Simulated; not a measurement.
# AlSiNO2: the cost of one run

Method: DFT PBE, scalar-relativistic, plane waves, PAW.

**1. The system as given**

It takes space group I4mm (No. 107, tetragonal). The conventional cell has a = 3.614 Å, b = 3.614 Å, c = 8.812 Å, α = 90.00°, β = 90.00°, γ = 90.00°. Al (site symmetry 4mm) has 4 O at 2.12 Å and 1 Si at 2.33 Å and 4 N at 2.80 Å in its first shell of neighbours. Si (site symmetry 4mm) is surrounded by 4 O at 2.05 Å and 1 Al at 2.33 Å. N (site symmetry 4mm) is surrounded by 4 Al at 2.80 Å and 4 O at 2.81 Å and 4 Si at 2.82 Å. O (site symmetry 2mm) has 2 Si at 2.05 Å and 2 Al at 2.12 Å in its first shell of neighbours.

Coordinates:

```
CELL_PARAMETERS angstrom
-1.80687 1.80687 4.40609
1.80687 -1.80687 4.40609
1.80687 1.80687 -4.40609
ATOMIC_POSITIONS crystal
Al 0.62834 0.62834 0.00000
Si 0.36358 0.36358 0.00000
N 0.99899 0.99899 0.00000
O 0.75454 0.25454 0.50000
O 0.25454 0.75454 0.50000
```

Recipe of the guess: species swapped into a database cell of EuSiNi2Ge (I4mm, No. 107), with N on the Eu sites, O on the Ni sites and Al on the Ge sites. Lengths come from tabulated atomic sizes and are only a guess.

**2. The guess as it stands, on a coarse mesh**

File input.yaml:

```yaml
crystal:
  lattice:
    - [-1.80686926, 1.80686926, 4.406085]
    - [1.80686926, -1.80686926, 4.406085]
    - [1.80686926, 1.80686926, -4.406085]
  atoms:
    - { symbol: Al, position: [0.628344, 0.628344, 0.0] }
    - { symbol: Si, position: [0.36357701, 0.36357701, 0.0] }
    - { symbol: "N", position: [0.99899, 0.99899, 0.0] }
    - { symbol: O, position: [0.754544, 0.254544, 0.5] }
    - { symbol: O, position: [0.254544, 0.754544, 0.5] }
basis:
  ecutwfc: 420
kpoints:
  mp_grid: { grid: [6, 6, 6] }
hamiltonian:
  xc: pbe
scf:
  occupations: { method: gaussian, width: 0.1 }
  lower_state_search: "off"
output:
  forces: true
  stress: true
  eigenvalues: true
```

Run with:

```console
dft run input.yaml --threads 1 --pin off --max-ram 2560MiB --backend cpu --events-out ev --progress --plain --runs-dir out
```

What time and memory should one allow on 1 thread of Intel Xeon at 2.50GHz (Skylake/Cascade Lake), shared host?

About 6.3 s, with a peak of 0.38 GiB.
